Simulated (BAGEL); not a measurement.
**triplet SiNH3Cl2 at 3 levels**

Wanted: a comparison of 3 runs (UHF/STO-3G, UHF/3-21G, ROHF/6-31G*) of triplet SiNH3Cl2. 

Program for the calculation: BAGEL 1.2.2.

6 further runs of the same task are left out: 6 that didn't finish.

## Step 1: The molecule

SiNH3Cl2: 7 atoms, total charge 0, spin state triplet. SMILES of the parent species: `N[SiH](Cl)Cl`. Geometry: relaxed at PBE0-D4/def2-TZVP. This is one conformer, not always the lowest. That shape belongs to the parent species and isn't relaxed for this state.

Bond lengths: N1–Si2 1.692 Å, Si2–Cl3 2.041 Å, Si2–Cl4 2.056 Å, N1–H5 1.007 Å, N1–H6 1.008 Å, Si2–H7 1.472 Å. Angles: N1–Si2–Cl3 107.5°, N1–Si2–Cl4 115.1°, Cl3–Si2–Cl4 107.0°, N1–Si2–H7 110.1°, Cl3–Si2–H7 110.9°, Cl4–Si2–H7 106.3°, Si2–N1–H5 120.6°, Si2–N1–H6 120.1°, H5–N1–H6 111.9°.

## Step 2: A single-point energy at UHF/STO-3G (density fitting with qzvpp-jkfit) (run 1)

Contents of input.json:

```json
{ "bagel" : [

{
  "title" : "molecule",
  "basis" : "sto-3g",
  "df_basis" : "qzvpp-jkfit",
  "angstrom" : "true",
  "geometry" : [
    { "atom" : "N", "xyz" : [   -0.051800,    1.099600,   -0.066300 ] },
    { "atom" : "Si", "xyz" : [    0.221700,   -0.569500,   -0.034800 ] },
    { "atom" : "Cl", "xyz" : [    0.681000,   -1.079600,    1.887200 ] },
    { "atom" : "Cl", "xyz" : [   -1.383000,   -1.725700,   -0.595200 ] },
    { "atom" : "H", "xyz" : [   -0.591000,    1.544900,    0.658900 ] },
    { "atom" : "H", "xyz" : [   -0.138200,    1.580900,   -0.947500 ] },
    { "atom" : "H", "xyz" : [    1.322600,   -0.918600,   -0.947800 ] }
  ]
},
{
  "title" : "uhf",
  "nopen" : 2
},
{
  "title" : "print",
  "file" : "orbitals.molden",
  "orbitals" : "true"
}

]}
```

Launch:

```bash
$ BAGEL_NUM_THREADS=1 BAGEL input.json > input.out
```

The program printed:

```text
* using 1 threads per process

  ===============================================================
  ===============================================================

  *** Geometry ***

[... 23 lines left out ...]
      * DIIS with orbital gradients will be used.

  === UHF iteration (sto-3g) ===
      0      -1249.97320383          0.01982725           0.08
      1      -1250.05775024          0.00625539           0.07
      2      -1250.06629874          0.00143146           0.07
[... 17 lines of this table left out ...]
     20      -1250.07168859          0.00000000           0.07
    * SCF iteration converged.

    * S^2 (UHF) is 2.0162

    * Permanent dipole moment:
           (   -0.593907,    -3.261723,     1.030098) a.u.

    * METHOD: UHF                                  1.65

    * METHOD: PRINT                                0.00

  ===============================================================
```

Wall time 2 s (1 thread of Arm Neoverse V2, shared host); peak memory 0.08 GiB.

## Step 3: A single-point energy at UHF/3-21G (density fitting with qzvpp-jkfit) (run 2)

Contents of hf.json:

```json
{ "bagel" : [

{
  "title" : "molecule",
  "basis" : "3-21g",
  "df_basis" : "qzvpp-jkfit",
  "angstrom" : true,
  "geometry" : [
    { "atom" : "N", "xyz" : [   -0.051800,    1.099600,   -0.066300 ] },
    { "atom" : "Si", "xyz" : [    0.221700,   -0.569500,   -0.034800 ] },
    { "atom" : "Cl", "xyz" : [    0.681000,   -1.079600,    1.887200 ] },
    { "atom" : "Cl", "xyz" : [   -1.383000,   -1.725700,   -0.595200 ] },
    { "atom" : "H", "xyz" : [   -0.591000,    1.544900,    0.658900 ] },
    { "atom" : "H", "xyz" : [   -0.138200,    1.580900,   -0.947500 ] },
    { "atom" : "H", "xyz" : [    1.322600,   -0.918600,   -0.947800 ] }
  ]
},
{
  "title" : "uhf",
  "nopen" : 2
},
{
  "title" : "print",
  "file" : "orbitals.molden",
  "orbitals" : true
}

]}
```

Launch:

```bash
$ BAGEL_NUM_THREADS=1 BAGEL hf.json > hf.out
```

The program printed:

```text
* using 1 threads per process

  ===============================================================
  ===============================================================

  *** Geometry ***

[... 23 lines left out ...]
      * DIIS with orbital gradients will be used.

  === UHF iteration (3-21g) ===
      0      -1257.54862662          0.03040897           0.13
      1      -1257.65230407          0.01992066           0.12
      2      -1257.69012571          0.01011112           0.12
[... 28 lines of this table left out ...]
     31      -1257.72806515          0.00000001           0.12
    * SCF iteration converged.

    * S^2 (UHF) is 2.0092

    * Permanent dipole moment:
           (   -0.540714,    -2.239289,     0.302712) a.u.

    * METHOD: UHF                                  4.08

    * METHOD: PRINT                                0.01

  ===============================================================
```

Wall time 4.5 s (1 thread of Arm Neoverse V2, shared host); peak memory 0.092 GiB.

## Step 4: The energy at ROHF/6-31G(d) (density fitting with qzvpp-jkfit, spherical functions) (run 3)

Contents of input.json:

```json
{ "bagel": [

{
  "title": "molecule",
  "basis": "6-31gs.json",
  "df_basis": "qzvpp-jkfit",
  "angstrom": true,
  "geometry": [
    { "atom": "N", "xyz": [   -0.051800,    1.099600,   -0.066300 ] },
    { "atom": "Si", "xyz": [    0.221700,   -0.569500,   -0.034800 ] },
    { "atom": "Cl", "xyz": [    0.681000,   -1.079600,    1.887200 ] },
    { "atom": "Cl", "xyz": [   -1.383000,   -1.725700,   -0.595200 ] },
    { "atom": "H", "xyz": [   -0.591000,    1.544900,    0.658900 ] },
    { "atom": "H", "xyz": [   -0.138200,    1.580900,   -0.947500 ] },
    { "atom": "H", "xyz": [    1.322600,   -0.918600,   -0.947800 ] }
  ]
},
{
  "title": "rohf",
  "nopen": 2
},
{
  "title": "print",
  "file": "orbitals.molden",
  "orbitals": true
}

]}
```

The basis set 6-31G* is read from a file made from the Basis Set Exchange's data (not shown).

Launch:

```bash
$ BAGEL_NUM_THREADS=1 BAGEL input.json > input.out
```

The program printed:

```text
* using 1 threads per process

  ===============================================================
  ===============================================================

  *** Geometry ***

[... 23 lines left out ...]
      * DIIS with orbital gradients will be used.

  === ROHF iteration (6-31gs.json) ===
      0      -1263.58823185          0.03813648           0.18
      1      -1263.67151063          0.03826529           0.18
      2      -1263.72563792          0.03007828           0.17
[... 23 lines of this table left out ...]
     26      -1263.94416560          0.00000001           0.18
    * SCF iteration converged.

    * S^2 (ROHF) is 2.0000

    * Permanent dipole moment:
           (   -0.320334,    -1.015609,    -0.000172) a.u.

    * METHOD: ROHF                                 5.04

    * METHOD: PRINT                                0.01

  ===============================================================
```

Run time: 5.7 s. Hardware: 1 thread of Arm Neoverse V2, shared host; peak memory 0.12 GiB.

## Step 5: The series

| run | level | energy (Eh) | dipole moment (D) | ⟨S²⟩ | wall time |
| --- | --- | --- | --- | --- | --- |
| 1 | UHF/STO-3G (density fitting with qzvpp-jkfit) | -1250.071689 | 8.82 | 2.016 | 2 s |
| 2 | UHF/3-21G (density fitting with qzvpp-jkfit) | -1257.728065 | 5.91 | 2.009 | 4.5 s |
| 3 | ROHF/6-31G* (density fitting with qzvpp-jkfit, spherical functions) | -1263.944166 | 2.71 | 2.000 | 5.7 s |

## Step 6: Results

| quantity | value |
| --- | --- |
| run 3: total energy | -1263.94417 Eh |
| run 3: dipole moment | 2.71 D |
| run 3: ⟨S²⟩ | 2.000 |

What this shows: The dipole moment (its size) runs from 2.71 D (ROHF/6-31G*) to 8.82 D (UHF/STO-3G). The two ends differ in method and basis. So wide a spread suggests that the runs ended on unlike SCF solutions, not only an effect of the method. In run 1 the basis is minimal, so the values are rough. All runs together took 12 s, the longest 5.7 s.
